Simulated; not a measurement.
Debugging energies of removing a hydrogen of CH₅NOSi, SMILES C=N[SiH2]O (unnamed code's Python interface).

The script, `bde_ch5nosi.py`:
```python
# -*- coding: utf-8 -*-
"""X-H bond energies and deprotonation of CH5NOSi without relaxation."""

import dft as az


def total_energy(molecule, charge=0, unpaired=0):
    calc = (
        molecule.calculation()
        .basis(gaussian="cc-pVTZ")
        .functional("pbe0", dispersion="d3bj")
    )
    if charge:
        calc = calc.charge(charge)
    if unpaired:
        calc = calc.spin("collinear", total=unpaired)
    return calc.run(nproc=4).report["free_energy_ev"]

GEOMETRY = """
C     0.52050    1.52120    0.24910
N    -0.39890    0.62620    0.39950
Si   -0.02370   -0.90400   -0.30850
O    -1.21500   -1.83490    0.09110
H     1.43490    1.45610   -0.31940
H     0.26610    2.58010    0.65790
H     1.27220   -1.41440    0.33650
H     0.18110   -0.74280   -1.76550
H    -1.94880   -1.33390    0.64220
"""

def without(molecule, index):
    rest = az.Crystal.molecule()
    for i, site in enumerate(molecule.cartesian_sites):
        if i != index:
            rest = rest.atom(site.symbol, site.position_ang)
    return rest


def main():
    mol = az.Crystal.molecule()
    for line in GEOMETRY.strip().splitlines():
        symbol, *xyz = line.split()
        mol = mol.atom(symbol, [float(v) for v in xyz])

    whole = total_energy(mol, 0)
    hydrogen = total_energy(az.Crystal.molecule().atom("H", (0, 0, 0)), 0, 1)
    print(f"E(molecule) = {whole:.5f} eV, E(H) = {hydrogen:.5f} eV")
    for index in [5, 7, 8]:
        radical = total_energy(without(mol, index), 0, 1)
        print(f"H{index}: homolysis {96.485332 * (radical + hydrogen - whole):.1f} kJ/mol")
        anion = total_energy(without(mol, index), -1)
        print(f"H{index}: loss of a proton {96.485332 * (anion - whole):.1f} kJ/mol")


if __name__ == "__main__":
    main()
```

```console
$ python bde_ch5nosi.py
Traceback (most recent call last):
  File "bde_ch5nosi.py", line 56, in <module>
    main()
    ~~~~^^
  File "bde_ch5nosi.py", line 45, in main
    whole = total_energy(mol, 0)
  File "bde_ch5nosi.py", line 17, in total_energy
    return calc.run(nproc=4).report["free_energy_ev"]
           ~~~~~~~~^^^^^^^^^
TypeError: Calculation.run() got an unexpected keyword argument 'nproc'
```

Why does it end like this?

The fault: run() has no such keyword. The correction:

```diff
--- before
+++ after
@@ -16,3 +16,3 @@
         calc = calc.spin("collinear", total=unpaired)
-    return calc.run(nproc=4).report["free_energy_ev"]
+    return calc.run().report["free_energy_ev"]
```

After the fix:

Running `python bde_ch5nosi.py` prints:
```text
E(molecule) = -12526.88129 eV, E(H) = -13.63395 eV
H5: homolysis 418.6 kJ/mol
H5: loss of a proton 1734.7 kJ/mol
H7: homolysis 381.5 kJ/mol
H7: loss of a proton 1667.9 kJ/mol
H8: homolysis 499.6 kJ/mol
H8: loss of a proton 1536.9 kJ/mol
```

Reading the output:
- Total energies depend on the basis set; only differences at equal settings carry meaning.
- The geometry is a force-field or estimated start, not a minimum of this method, and the basis set is short of its limit. All parts are taken at fixed geometry, without zero-point energy.
- Anions want diffuse functions, which this basis lacks.
- Timing: 3.1 min on 1 thread of AMD EPYC (Zen 3), on a shared host, peak memory 0.65 GiB.

(A comment or docstring line of the script was reworded after the run, the code is as it ran; lines on the test bed's own set-up are left out of the output.)
